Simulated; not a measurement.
# CH5FN2Si: single point in a Gaussian basis, by script

The task is a single point in a Gaussian basis, for CH5FN2Si. SMILES: NC1(F)N[SiH2]1.

Computed with an electronic-structure code, driven from Python. Level of theory: r2SCAN/def2-SVP.

## 1. The structure

Bond lengths: N1–C2 1.409 Å, C2–F3 1.403 Å, C2–N4 1.409 Å, C2–Si5 1.864 Å, N4–Si5 1.624 Å, N1–H6 1.058 Å, N1–H7 1.066 Å, N4–H8 1.022 Å, Si5–H9 1.428 Å, Si5–H10 1.522 Å. Angles (14 of 18 angles, heavy atoms first): N1–C2–F3 116.5°, N1–C2–N4 110.4°, N1–C2–Si5 122.2°, F3–C2–N4 117.2°, F3–C2–Si5 118.1°, N4–C2–Si5 57.5°, C2–N4–Si5 75.5°, C2–Si5–N4 47.0°, C2–N1–H6 107.4°, C2–N1–H7 107.8°, C2–N4–H8 106.9°, Si5–N4–H8 110.0°, C2–Si5–H9 122.0°, C2–Si5–H10 119.1°.

The script holds or builds the structure itself.

## 2. The script

Contents of energy.py:

```python
"""Electronic structure of the CH5FN2Si molecule."""

import dft
from ase import Atoms

atoms = Atoms(["N", "C", "F", "N", "Si", "H", "H", "H", "H", "H"], positions=[
    (-0.8569, 1.0391, 0.6218),
    (-0.2309, 0.3225, -0.4176),
    (-0.5818, 0.6839, -1.7267),
    (-0.1991, -1.0531, -0.1159),
    (1.3628, -0.6093, -0.1618),
    (-1.8988, 0.8785, 0.5337),
    (-0.825, 2.0745, 0.3691),
    (-0.5065, -1.1513, 0.8539),
    (1.977, -1.3582, -1.2106),
    (1.8423, -0.8778, 1.2571),
])
geometry = dft.Crystal.molecule_from_ase(atoms)

job = geometry.calculation()
job = job.basis(gaussian="def2-SVP")
job = job.functional("r2scan")
done = job.run()
rep = done.report

print("reference energy %16.6f eV" % rep["reference_energy_ev"])
print("total energy     %16.6f eV" % rep["free_energy_ev"])
print("occupied orbitals outside the frozen core (up, down):", rep["n_occupied"], " frozen:", rep["n_frozen"], " virtual:", rep["n_virtual"])

state = rep["mean_field"]["state"]
print(f"mean field: {state['energy']['hartree']:.7f} Ha, <S^2> = {abs(state['spin_squared']):.4f}, stability: {state.get('stability', {}).get('kind')}")
```

## 3. Launch

Started as:

```sh
> python energy.py
```

The log of the run:

```text
reference energy    -14678.947203 eV
total energy        -14678.947203 eV
occupied orbitals outside the frozen core (up, down): [24, 24]  frozen: 0  virtual: [75, 75]
mean field: -539.4413600 Ha, <S^2> = 0.0000, stability: minimum
```

Wall time 6.2 s (1 thread of Arm Neoverse V1, shared host); peak memory 0.22 GiB.

Lines on the test bed's own set-up are left out of the output.

## 4. Size and end state of the run

The report of the run holds:

| item | value |
| --- | --- |
| SCF cycles in all | 19 |
| orbitals | 99 |
| total energy (eV) | -14678.94720 |

## 5. The same input on the command line

Run from a file, the same calculation prints its log.

Contents of input.yaml:

```yaml
crystal:
  periodic: [false, false, false]
  atoms:
    - { symbol: "N", position_ang: [-0.8569, 1.0391, 0.6218] }
    - { symbol: C, position_ang: [-0.2309, 0.3225, -0.4176] }
    - { symbol: F, position_ang: [-0.5818, 0.6839, -1.7267] }
    - { symbol: "N", position_ang: [-0.1991, -1.0531, -0.1159] }
    - { symbol: Si, position_ang: [1.3628, -0.6093, -0.1618] }
    - { symbol: H, position_ang: [-1.8988, 0.8785, 0.5337] }
    - { symbol: H, position_ang: [-0.825, 2.0745, 0.3691] }
    - { symbol: H, position_ang: [-0.5065, -1.1513, 0.8539] }
    - { symbol: H, position_ang: [1.977, -1.3582, -1.2106] }
    - { symbol: H, position_ang: [1.8423, -0.8778, 1.2571] }
basis:
  gaussian: { orbitals: def2-SVP }
hamiltonian:
  xc: r2scan
```

Started as:

```sh
> dft run input.yaml --threads 1 --pin off --max-ram 4096MiB --backend cpu --events-out ev --progress --plain --runs-dir out
```

The log of the run:

```text
Warning: RAYON_NUM_THREADS=1 ignored (pool sized by the plan → 1); use --threads N
Engine: dft, aarch64-unknown-linux-gnu
Functional definition: r2SCAN
  parameter k0 = 0.174
  parameter k1 = 0.065
  parameter a1 = 4.9479
  exchange = r2scan_x(k0 = k0, k1 = k1, a1 = a1)
  correlation = r2scan_c
1136 factors; their error is unknown
mean field evaluation 1: about -14669.5957 eV, gradient 6.7e1 eV
mean field evaluation 2: about -14637.5365 eV, gradient 1.2e2 eV
mean field evaluation 4: about -14678.7907 eV, gradient 1.1e1 eV
mean field evaluation 8: about -14679.0378 eV, gradient 2.9e-1 eV
mean field evaluation 16: about -14678.9472 eV, gradient 3.7e-4 eV
mean field -14678.94719401 eV, -539.4413596321 hartree, gradient 2.1e-5 eV, S^2 0.000000; 0 other end points of the search recorded, 0 dependent functions left out
reference -14678.94720292 eV, -539.4413599595 hartree; 24, 24 occupied and 75, 75 virtual orbitals, 1136 factors
Total energy: -14678.94720292 eV, -539.4413599595 hartree
```

Wall time 5.6 s (1 thread of Arm Neoverse V1, shared host); peak memory 0.14 GiB.

Script and command line differ by 0.000 meV in the energy.

## 6. Summary of results

| quantity | value |
| --- | --- |
| total energy | -14678.9472 eV |

In words: The run converged in 19 cycles with 99 orbitals. The geometry is a force-field or estimated start, not a minimum of this method, and the basis set is short of its limit.
